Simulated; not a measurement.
# GeH₂O + H₂: a complex and its separated parts

Aim: how far the complex at one end of a reaction step lies below its separated, relaxed parts, level by level.

Program: an electronic-structure code, Gaussian basis. Level of theory: PBE0-D4/def2-TZVP structures, single points in def2-TZVPP, no counterpoise correction. These are calculated values, not measurements.

Levels: SPW92, PBE-D4, BLYP-D4, r2SCAN-D4, B97M-V, PBE0-D4, B3LYP-D4, r2SCAN0-D4, BHLYP-D4, CAM-B3LYP-D4, wB97X-V, wB97M-V, B2PLYP, PBE-QIDH, RPA on PBE, Hartree-Fock, MP2, CCSD, CCSD(T).

Correlated methods freeze the cores. Filled d shells of the heavier atoms are correlated. B3LYP uses VWN-RPA correlation. B2PLYP carries no dispersion term here.

56 further runs of the same task are left out: 56 set aside as unsound or not needed.

**1. Starting geometry**

The complex: 6 atoms, charge 0, spin multiplicity 1.

Atoms are counted from 1 here; the program's logs count them from 0.

Bond lengths: Ge1–O3 1.794 Å, Ge1–H5 1.599 Å, H2–H4 0.753 Å, O3–H6 0.961 Å. Angles: O3–Ge1–H5 92.7°, Ge1–O3–H6 111.3°.

Geometry (Å):

```xyz
6
GeH4O
Ge   -0.0695    0.0535    1.0678
H     0.1093    1.4382   -1.1599
O    -0.0787   -1.4998    0.1712
H     0.8115    1.5264   -0.9029
H    -1.4887    0.4916    0.4752
H     0.7160   -2.0099    0.3486
```

Its parts: GeH₂O holds atoms 1, 3, 5, 6; H₂ holds atoms 2, 4. Each part counts its atoms afresh in its own runs.

**2. Relaxing GeH₂O alone**

relax-a/in.yaml

```yaml
crystal:
  periodic: [false, false, false]
  atoms:
    - {symbol: Ge, position_ang: [-0.069493, 0.053504, 1.067847]}
    - {symbol: O, position_ang: [-0.078730, -1.499815, 0.171213]}
    - {symbol: H, position_ang: [-1.488652, 0.491596, 0.475162]}
    - {symbol: H, position_ang: [0.716044, -2.009910, 0.348593]}
basis:
  gaussian: {orbitals: def2-TZVP}
hamiltonian: {xc: pbe0, dispersion: d4}
relax: {f_tol: 0.005, max_steps: 200}
```

The run is started by

```bash
$ dft run in.yaml --threads 2 --pin off --events-out ev --progress --plain --max-ram 4352MiB
```

The runs that follow: Relaxing H₂ alone; SPW92/def2-TZVPP; PBE-D4/def2-TZVPP; BLYP-D4/def2-TZVPP; r2SCAN-D4/def2-TZVPP; B97M-V/def2-TZVPP; PBE0-D4/def2-TZVPP; B3LYP-D4/def2-TZVPP; r2SCAN0-D4/def2-TZVPP; BHLYP-D4/def2-TZVPP; CAM-B3LYP-D4/def2-TZVPP; wB97X-V/def2-TZVPP; wB97M-V/def2-TZVPP; B2PLYP/def2-TZVPP; PBE-QIDH/def2-TZVPP; RPA on PBE/def2-TZVPP; CCSD(T)/def2-TZVPP; Vibrations of GeH₂O; Vibrations of H₂.

**Question.** What will these runs give? Wanted: complex less parts, CCSD(T)/def2-TZVPP; with zero-point energy; largest T1 diagnostic.

**Answer**, as computed:

```
                              quantity       value
complex less parts, CCSD(T)/def2-TZVPP  -0.0225 eV
                with zero-point energy  +0.0536 eV
                 largest T1 diagnostic       0.016
```

**Reading.** At CCSD(T) the complex lies 0.0225 eV below its parts. The functionals run from B2PLYP, off by +0.0111 eV, to SPW92, off by -0.1620 eV, against CCSD(T). Mean unsigned error by rung: LDA 0.1620, GGA 0.0352, meta-GGA 0.0291, hybrid 0.0342, range-separated hybrid 0.0272, double hybrid 0.0165 eV. PBE-D4 gives a relative energy 0.0563 eV too low, an error of 250 % of the reference. No counterpoise was applied, and triple zeta lacks some correlation, so the CCSD(T) reference has a basis error of its own, and close matches with it are partly luck.

Run times: 122 of the runs behind this (inputs of 2 to 6 atoms) took 0.1 to 33 s of wall time each (median 1.2 s), on 2 threads of Arm Neoverse V2. For example: BLYP-D4/def2-TZVPP (5 runs, 2 to 6 atoms), 0.1 to 1.1 s each; BHLYP-D4/def2-TZVPP (5 runs, 2 to 6 atoms), 0.1 to 1.4 s each; r2SCAN-D4/def2-TZVPP (5 runs, 2 to 6 atoms), 0.3 to 2.3 s each; PBE0-D4/def2-TZVP relaxation (2 runs, 2 to 4 atoms), 0.15 to 6.5 s each; wB97M-V/def2-TZVPP (5 runs, 2 to 6 atoms), 0.2 to 4.5 s each; PBE0-D4/def2-TZVP vibrational analysis (5 runs, 2 to 6 atoms), 0.2 to 33 s each. The times give a sense of scale, and aren't a controlled comparison. The hosts were shared, and the program was a development build.
